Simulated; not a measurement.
# In2GeO2: the cost of one run

Program: an electronic-structure code. Level of theory: DFT PBE, scalar-relativistic, plane waves, PAW. These are calculated values, not measurements.

### 1 The structure to begin with

Symmetry: I4/mmm, No. 139, tetragonal system. The conventional cell has a = 3.650 Å, b = 3.650 Å, c = 12.175 Å, α = 90.00°, β = 90.00°, γ = 90.00°. In (site symmetry 4mm) has 5 O at 2.52 to 2.59 Å in its first shell of neighbours. Around Ge (site symmetry 4/mmm) lie 2 O at 1.66 Å. O (site symmetry 4mm) has 1 Ge at 1.66 Å in its first shell of neighbours.

Structure file:

```cif
data_structure
_symmetry_space_group_name_H-M 'P 1'
_symmetry_Int_Tables_number 1
_cell_length_a 6.6118
_cell_length_b 6.6118
_cell_length_c 6.6118
_cell_angle_alpha 147.955
_cell_angle_beta 147.955
_cell_angle_gamma 45.951
_cell_volume 81.09
loop_
_atom_site_label
_atom_site_type_symbol
_atom_site_fract_x
_atom_site_fract_y
_atom_site_fract_z
_atom_site_occupancy
In1 In 0.34300 0.34300 0.00000 1
In2 In 0.65700 0.65700 0.00000 1
Ge1 Ge 0.00000 0.00000 0.00000 1
O1 O 0.13600 0.13600 0.00000 1
O2 O 0.86400 0.86400 0.00000 1
```

A structure generator made this guess: species swapped into a database cell of Cs2HgO2 (I4/mmm, No. 139), with In on the Cs sites and Ge on the Hg sites. The dimensions are guesses.

### 2 The guess as it stands, on a coarse mesh

File input.yaml:

```yaml
crystal:
  lattice:
    - [-1.82493866, 1.82493866, 6.08732435]
    - [1.82493866, -1.82493866, 6.08732435]
    - [1.82493866, 1.82493866, -6.08732435]
  atoms:
    - { symbol: In, position: [0.34299999, 0.34299999, 0.0] }
    - { symbol: In, position: [0.65700001, 0.65700001, 0.0] }
    - { symbol: Ge, position: [0.0, 0.0, 0.0] }
    - { symbol: O, position: [0.13600001, 0.13600001, 0.0] }
    - { symbol: O, position: [0.86399999, 0.86399999, 0.0] }
basis:
  ecutwfc: 420
kpoints:
  mp_grid: { grid: [6, 6, 6] }
hamiltonian:
  xc: pbe
scf:
  occupations: { method: gaussian, width: 0.1 }
  lower_state_search: "off"
output:
  forces: true
  stress: true
  eigenvalues: true
```

Run with:

```
dft run input.yaml --threads 1 --pin off --max-ram 2560MiB --backend cpu --events-out ev --progress --plain --runs-dir out
```

Q: Estimate wall time and peak memory on 1 thread of Intel Xeon at 2.50GHz (Skylake/Cascade Lake), shared host.

About 9.9 s, with a peak of 0.4 GiB.
